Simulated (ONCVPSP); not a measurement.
# Chlorine: generating and testing an ONCV potential

Task: generate the file, and judge it by its errors in other configurations, its logarithmic derivatives, its ghosts and its cutoff.

Program: ONCVPSP 4.0.1.1 (patched build). Reference atom: PBE, scalar-relativistic, spherical and spin-unpolarised. All values are calculated.

### 1 The atom and the settings

The settings as typed:

- element: chlorine (Cl, Z = 17)
- type: optimised norm-conserving Vanderbilt (ONCV)
- frozen core: [Ne]
- valence charge: 7
- reference configuration: 3s2 3p5
- partial waves: 3s: rc 1.20 bohr, ncon 4, nbas 8, qcut 5.4 1/bohr, 3 projectors, debl 0.8 Ha; 3p: rc 1.20 bohr, ncon 3, nbas 8, qcut 7.9 1/bohr, 2 projectors, debl 1.1 Ha
- local potential: polynomial inside 0.85 bohr (lpopt 5, dvloc0 0 Ha)
- core correction: Teter function fitted to the true core (icmod 2), fcfact 0.5

An earlier all-electron run gives the scale for the radii.

All-electron outer shells of the reference configuration (PBE, scalar-relativistic, ld1.x):

```tsv
shell	level (eV)	outermost node (bohr)	outermost maximum (bohr)
2s	-252.70	0.12	0.36
2p	-191.63	–	0.30
3s	-20.69	0.55	1.29
3p	-8.59	0.53	1.43
```

### 2 The generation run

Cl.dat reads:

```
# ATOM AND REFERENCE CONFIGURATION
# atsym  z   nc   nv     iexc    psfile
  Cl 17.00    3    2        4      upf
#
#   n    l    f
    1    0    2.00
    2    0    2.00
    2    1    6.00
    3    0    2.00
    3    1    5.00
#
# PSEUDOPOTENTIAL AND OPTIMIZATION
# lmax
    1
#
#   l,   rc,      ep,       ncon, nbas, qcut
    0    1.20    0.00    4    8    5.40
    1    1.20    0.00    3    8    7.90
#
# LOCAL POTENTIAL
# lloc, lpopt,  rc(5),   dvloc0
    4    5    0.85    0.00
#
# VANDERBILT-KLEINMAN-BYLANDER PROJECTORs
# l, nproj, debl
    0    3    0.80
    1    2    1.10
#
# MODEL CORE CHARGE
# icmod, fcfact, rcfact
    2    0.50    1.15
#
# LOG DERIVATIVE ANALYSIS
# epsh1, epsh2, depsh
   -2.00    5.00    0.02
#
# OUTPUT GRID
# rlmax, drl
    6.00    0.01
#
# TEST CONFIGURATIONS
# ncnf
    4
# nvcnf
#   n    l    f
    2
    3    0    2.00
    3    1    4.00
#
    2
    3    0    2.00
    3    1    3.00
#
    2
    3    0    2.00
    3    1    2.00
#
    2
    3    0    1.00
    3    1    6.00
#
```

The run is started by

```bash
$ oncvpsp.x < Cl.dat > Cl.out
```

What the program wrote to Cl.out (without the consistency checks and plot data):

```text
ONCVPSP  (Optimized Norm-Conservinng Vanderbilt PSeudopotential)
scalar-relativistic version 4.0.1.1, modified

#   n    l    f        energy (Ha)
    1    0    2.00    -1.0110868E+02
    2    0    2.00    -9.2864454E+00
    2    1    6.00    -7.0422518E+00
    3    0    2.00    -7.6041725E-01
    3    1    5.00    -3.1586689E-01

Reference configufation results
  iterations    23
  all-electron total energy (Ha)   -4.61433302D+02

Begin loop to  construct optimized pseudo wave functions
and semi-local pseudopoentials for all angular momenta

   Wellstate for l =  0  n =  4
     eigenvalue =   0.0396
     asymptotic potential =   0.5396
     half-point radius = 10.9813

   Wellstate for l =  0  n =  5
     eigenvalue =   0.8396
     asymptotic potential =   1.3396
     half-point radius =  5.6445

Calculating optimized projector #   1

 for l=   0

    Fraction of norm inside rc  0.302866
    Optimizing pswf for qcut=   5.40 a_B^-1,  ecut=  14.59 Ha
    Residual kinetic energy error=  1.63D-03 Ha

    Energy error per electron        Cutoff
         Ha          eV             Ha
         0.01000     0.27211       11.04
         0.00100     0.02721       15.98
         0.00010     0.00272       50.95
         0.00001     0.00027       99.07

Calculating optimized projector #   2

 for l=   0

    Fraction of norm inside rc  0.025850
    Optimizing pswf for qcut=   5.40 a_B^-1,  ecut=  14.59 Ha
    Residual kinetic energy error=  2.94D-04 Ha

    Energy error per electron        Cutoff
         Ha          eV             Ha
         0.01000     0.27211        5.87
         0.00100     0.02721       11.62
         0.00010     0.00272       31.39
         0.00001     0.00027      145.07

Calculating optimized projector #   3

 for l=   0

    Fraction of norm inside rc  0.050054
    Optimizing pswf for qcut=   5.40 a_B^-1,  ecut=  14.59 Ha
    Residual kinetic energy error=  9.62D-04 Ha

    Energy error per electron        Cutoff
         Ha          eV             Ha
         0.01000     0.27211        8.89
         0.00100     0.02721       14.66
         0.00010     0.00272       89.99
         0.00001     0.00027      199.37

   Wellstate for l =  1  n =  4
     eigenvalue =   0.7841
     asymptotic potential =   1.2841
     half-point radius =  3.6624

Calculating optimized projector #   1

 for l=   1

    Fraction of norm inside rc  0.206337
    Optimizing pswf for qcut=   7.91 a_B^-1,  ecut=  31.28 Ha
    Residual kinetic energy error=  6.28D-06 Ha

    Energy error per electron        Cutoff
         Ha          eV             Ha
         0.01000     0.27211        5.28
         0.00100     0.02721       13.43
         0.00010     0.00272       20.23
         0.00001     0.00027       25.97

Calculating optimized projector #   2

 for l=   1

    Fraction of norm inside rc  0.102515
    Optimizing pswf for qcut=   7.91 a_B^-1,  ecut=  31.28 Ha
    Residual kinetic energy error=  2.21D-04 Ha

    Energy error per electron        Cutoff
         Ha          eV             Ha
         0.01000     0.27211        5.48
         0.00100     0.02721        8.75
         0.00010     0.00272       59.58
         0.00001     0.00027      204.71

Construct Vanderbilt / Kleinmman-Bylander projectors

B matrix Hermiticity error, ll=   0
   1   2    2.4138E-05
   1   3   -7.3078E-05
   2   3    1.1564E-05

  Orthonormal projector coefficients -1.2584E+02  1.5097E+01  3.1189E+00

B matrix Hermiticity error, ll=   1
   1   2    5.4087E-05

  Orthonormal projector coefficients  9.2952E+00  3.6421E+00

Model core correction analysis
  based on d2Exc/dn_idn_j

d2excae - all-electron derivatives

   -3.535949D-02   -2.919261D-02
   -2.919331D-02   -2.694469D-02

d2excps - pseudofunction derivatives with no core correction

   -3.711639D-02   -3.058896D-02
   -3.059002D-02   -2.789699D-02

rms 2nd derivative error    1.404829E-03

amplitude prefactor, scale prefactor
   15.8894    1.1134

d2excps - pseudofunction derivatives with core correction

   -3.641453D-02   -3.008273D-02
   -3.008367D-02   -2.755072D-02

rms 2nd derivative error    8.754180E-04

Pseudoatom total energy  -14.973947

Diagnostic tests using Vanderbilt-Kleinman-Bylander pseudopotentials
  1 or more projectors used as specified by nproj input data

   l    rcore       rmatch      e in        delta e   norm test  slope test

   0   1.2020897   1.2385877  -0.7604173  -0.0000068   1.0000485   0.9999637
   0   1.2020897   1.2385877   0.0395827   0.0000094   1.0001739   1.0001739
   0   1.2020897   1.2385877   0.8395827   0.0000143   1.0002083   1.0002083

   1   1.2020897   1.2385877  -0.3158669  -0.0000221   0.9999617   1.0001510
   1   1.2020897   1.2385877   0.7841331   0.0003618   0.9999803   0.9999803

 Testing for bound ghosts
   n   l    E NL Schr. Eq   E Basis Diag.   E Cutoff

       0                       -8.484768    239.90  WARNING - GHOST(-)
   1   0       -0.760424       -0.744057    239.90

   2   1       -0.315889       -0.267213    207.83

 Testing for highly-localized positive-energy ghosts
       l    <radius>/rc     E Basis Diag.   E Cutoff

       0        0.642174       11.318702    239.90  WARNING - GHOST(+)

       0        0.867221       45.334101    239.90  WARNING - GHOST(+)

Test configuration 0

   n   l     f        eae           eps        diff
   1   0  2.0000 -101.10868280
   2   0  2.0000   -9.28644538
   2   1  6.0000   -7.04225176
   3   0  2.0000   -0.76041725   -0.76042406   -6.81D-06
   3   1  5.0000   -0.31586689   -0.31588904   -2.21D-05

    Total energies and differences
      AE_ref= -4.61433302D+02  AE_tst= -4.61433302D+02  dif=  0.00D+00
      PS_ref= -1.49739472D+01  PS_tst= -1.49739472D+01  dif= -8.88D-15
      PSP excitation error=  8.88D-15

Test configuration 1

   n   l     f        eae           eps        diff
   1   0  2.0000 -101.58997250
   2   0  2.0000   -9.75782389
   2   1  6.0000   -7.51474620
   3   0  2.0000   -1.17943899   -1.17922423    2.15D-04
   3   1  4.0000   -0.71388463   -0.71372092    1.64D-04

    Total energies and differences
      AE_ref= -4.61433302D+02  AE_tst= -4.60923400D+02  dif=  5.10D-01
      PS_ref= -1.49739472D+01  PS_tst= -1.44640413D+01  dif=  5.10D-01
      PSP excitation error= -3.02D-06

Test configuration 2

   n   l     f        eae           eps        diff
   1   0  2.0000 -102.16287788
   2   0  2.0000  -10.31132582
   2   1  6.0000   -8.07035097
   3   0  2.0000   -1.65066312   -1.64967831    9.85D-04
   3   1  3.0000   -1.16439521   -1.16348510    9.10D-04

    Total energies and differences
      AE_ref= -4.61433302D+02  AE_tst= -4.59988241D+02  dif=  1.45D+00
      PS_ref= -1.49739472D+01  PS_tst= -1.35292833D+01  dif=  1.44D+00
      PSP excitation error=  3.98D-04

Test configuration 3

   n   l     f        eae           eps        diff
   1   0  2.0000 -102.81896836
   2   0  2.0000  -10.93703232
   2   1  6.0000   -8.69929363
   3   0  2.0000   -2.16371979   -2.16099673    2.72D-03
   3   1  2.0000   -1.65791535   -1.65523594    2.68D-03

    Total energies and differences
      AE_ref= -4.61433302D+02  AE_tst= -4.58580469D+02  dif=  2.85D+00
      PS_ref= -1.49739472D+01  PS_tst= -1.21231000D+01  dif=  2.85D+00
      PSP excitation error=  1.99D-03

Test configuration 4

   n   l     f        eae           eps        diff
   1   0  2.0000 -101.15939060
   2   0  2.0000   -9.33659213
   2   1  6.0000   -7.09176892
   3   0  1.0000   -0.78450552   -0.78446915    3.64D-05
   3   1  6.0000   -0.33585091   -0.33584072    1.02D-05

    Total energies and differences
      AE_ref= -4.61433302D+02  AE_tst= -4.60986679D+02  dif=  4.47D-01
      PS_ref= -1.49739472D+01  PS_tst= -1.45273334D+01  dif=  4.47D-01
      PSP excitation error=  9.74D-06
```

Wall time 4.4 s (1 thread of Neoverse-N1, shared host).

Partial waves on a coarse radial grid (AE all-electron, PS pseudo):

| r (bohr) | 3p AE | 3p PS |
| --- | --- | --- |
| 0.060 | -0.0966 | 0.0034 |
| 0.120 | -0.2369 | 0.0134 |
| 0.180 | -0.3296 | 0.0300 |
| 0.240 | -0.3601 | 0.0529 |
| 0.300 | -0.3366 | 0.0821 |
| 0.360 | -0.2746 | 0.1172 |
| 0.420 | -0.1876 | 0.1578 |
| 0.480 | -0.0870 | 0.2031 |
| 0.540 | 0.0188 | 0.2524 |
| 0.600 | 0.1239 | 0.3045 |
| 0.660 | 0.2243 | 0.3584 |
| 0.720 | 0.3174 | 0.4129 |
| 0.780 | 0.4017 | 0.4670 |
| 0.840 | 0.4768 | 0.5192 |
| 0.900 | 0.5427 | 0.5684 |
| 0.960 | 0.5993 | 0.6133 |
| 1.020 | 0.6469 | 0.6534 |
| 1.080 | 0.6859 | 0.6881 |
| 1.140 | 0.7170 | 0.7173 |
| 1.200 | 0.7407 | 0.7407 |
| 1.260 | 0.7578 | 0.7578 |
| 1.320 | 0.7690 | 0.7690 |
| 1.380 | 0.7750 | 0.7751 |
| 1.440 | 0.7764 | 0.7764 |
| 1.500 | 0.7739 | 0.7739 |
| 1.560 | 0.7679 | 0.7679 |

Densities times 4π (e/bohr³); a dash where the program caps the true core:

| r (bohr) | pseudo valence | true core | model core |
| --- | --- | --- | --- |
| 0.060 | 0.1508 | – | 48.43 |
| 0.180 | 0.31 | – | 43.45 |
| 0.300 | 0.6366 | – | 34.9 |
| 0.420 | 1.124 | – | 24.97 |
| 0.540 | 1.717 | 35.07 | 15.79 |
| 0.660 | 2.321 | 12.82 | 8.71 |
| 0.780 | 2.841 | 4.562 | 4.11 |
| 0.900 | 3.183 | 1.604 | 1.604 |
| 1.020 | 3.276 | 0.5646 | 0.489 |
| 1.140 | 3.125 | 0.1988 | 0.1028 |
| 1.260 | 2.799 | 0.0703 | 0.01037 |
| 1.380 | 2.386 | 0.02486 | 3.893e-06 |
| 1.500 | 1.967 | 0.008841 | 0.0009907 |

### 3 The configuration tests of the same run

The tests as a table, with energies relative to 3s2 3p5.

| valence configuration | charge | ΔE all-electron (eV) | error AE − PS (meV) |
| --- | --- | --- | --- |
| 3s2 3p4 | +1 | 13.875 | -0.1 |
| 3s2 3p3 | +2 | 39.322 | +11 |
| 3s2 3p2 | +3 | 77.630 | +54 |
| 3s1 3p6 | 0 | 12.153 | +0.3 |

### 4 Scattering by logarithmic derivatives

Taken from the files of the generation run. The phase is arctan(r·R′/R) of the radial function R, unwrapped, with energies in Ha. A pole is an energy at which the radial function vanishes at the test radius. The pseudo phase is shifted by a multiple of π to meet the all-electron one at the reference energy. Levels narrower than the energy grid can be missing from the poles. The last column is the largest difference on the grid between −0.5 and +0.5 Ha.

| channel | radius (bohr) | reference (Ha) | poles AE | poles PS | window around the reference with phases within 0.05 rad (Ha) | largest difference near zero (rad) |
| --- | --- | --- | --- | --- | --- | --- |
| s | 1.22 | -0.76 | 4.69 | 4.69 | the whole range | 0.000 |
| p | 1.22 | -0.32 | none | 4.69 | the whole range | 0.000 |

Phases (rad) along the scan:

| E (Ha) | p AE | p PS | s AE | s PS |
| --- | --- | --- | --- | --- |
| -1.98 | 0.677 | 0.674 | 0.243 | 0.243 |
| -1.62 | 0.509 | 0.507 | -0.030 | -0.030 |
| -1.26 | 0.287 | 0.286 | -0.319 | -0.319 |
| -0.90 | 0.013 | 0.012 | -0.581 | -0.581 |
| -0.54 | -0.285 | -0.285 | -0.792 | -0.792 |
| -0.18 | -0.560 | -0.560 | -0.954 | -0.954 |
| 0.18 | -0.783 | -0.783 | -1.076 | -1.076 |
| 0.54 | -0.952 | -0.952 | -1.169 | -1.169 |
| 0.90 | -1.080 | -1.079 | -1.242 | -1.242 |
| 1.26 | -1.176 | -1.176 | -1.301 | -1.301 |
| 1.62 | -1.251 | -1.252 | -1.349 | -1.349 |
| 1.98 | -1.311 | -1.312 | -1.389 | -1.389 |
| 2.34 | -1.360 | -1.361 | -1.423 | -1.423 |
| 2.70 | -1.401 | -1.403 | -1.452 | -1.452 |
| 3.06 | -1.436 | -1.439 | -1.478 | -1.478 |
| 3.42 | -1.467 | -1.471 | -1.502 | -1.502 |
| 3.78 | -1.494 | -1.501 | -1.523 | -1.523 |
| 4.14 | -1.518 | -1.529 | -1.543 | -1.543 |
| 4.50 | -1.541 | -1.556 | -1.561 | -1.561 |
| 4.86 | -1.562 | -1.584 | -1.579 | -1.579 |

### 5 Plane-wave cutoff and ghosts

From the same output: the cutoffs (Ha) at which the residual kinetic energy of the hardest occupied pseudo-wave falls to 1 and 0.1 mHa per electron are 16 Ha and 51 Ha.

The program's own ghost test: GHOST(-) flagged for s at -230.9 eV; GHOST(+) flagged for s at 308.0 eV, s at 1233.6 eV.

Cutoff (Ha) at which the first wave of each channel reaches a given error (Ha per electron):

| error | s | p |
| --- | --- | --- |
| 1.0e-02 | 11.0 | 5.3 |
| 3.2e-03 | 13.4 | 6.9 |
| 1.0e-03 | 16.0 | 13.4 |
| 3.2e-04 | 27.8 | 17.3 |
| 1.0e-04 | 51.0 | 20.2 |
| 3.2e-05 | 85.2 | 22.7 |
| 1.0e-05 | 99.1 | 26.0 |

### 6 Outcome

```
                                                quantity                      value
  cutoffs for 1 and 0.1 mHa per electron, occupied waves            16 Ha and 51 Ha
                                            bound ghosts            s at -230.88 eV
                                          GHOST(+) flags  s at 308 eV, s at 1234 eV
                            largest test error (AE − PS)       +54 meV, for 3s2 3p2
largest phase difference near zero energy, channels read                  0.000 rad
 rms error of d²Exc/dn², without and with the model core          1.40 and 0.88 mHa
```

In words: A bound ghost (s) makes it unfit for use: electrons can fall into a state that the atom doesn't have. The worst unpolarised test, 3s2 3p2, is off by 54 meV on 77.6 eV; by total energies transferability rates as fair. That test lies far up in energy; among those under 40 eV, nearer to bonding, the largest error is 11 meV. The potential is soft on the atom at that tolerance: the looser tolerance needs 16 Ha. The tighter tolerance needs 51 Ha, and converged work needs a cutoff nearer that. At the looser tolerance the 3s wave is the slowest; 3p needs 13 Ha. Near zero energy the phases of the channels with partial waves agree within 0.001 rad. The program also flags highly localised states, GHOST(+) (s). All of this concerns the isolated atom, not yet a solid.
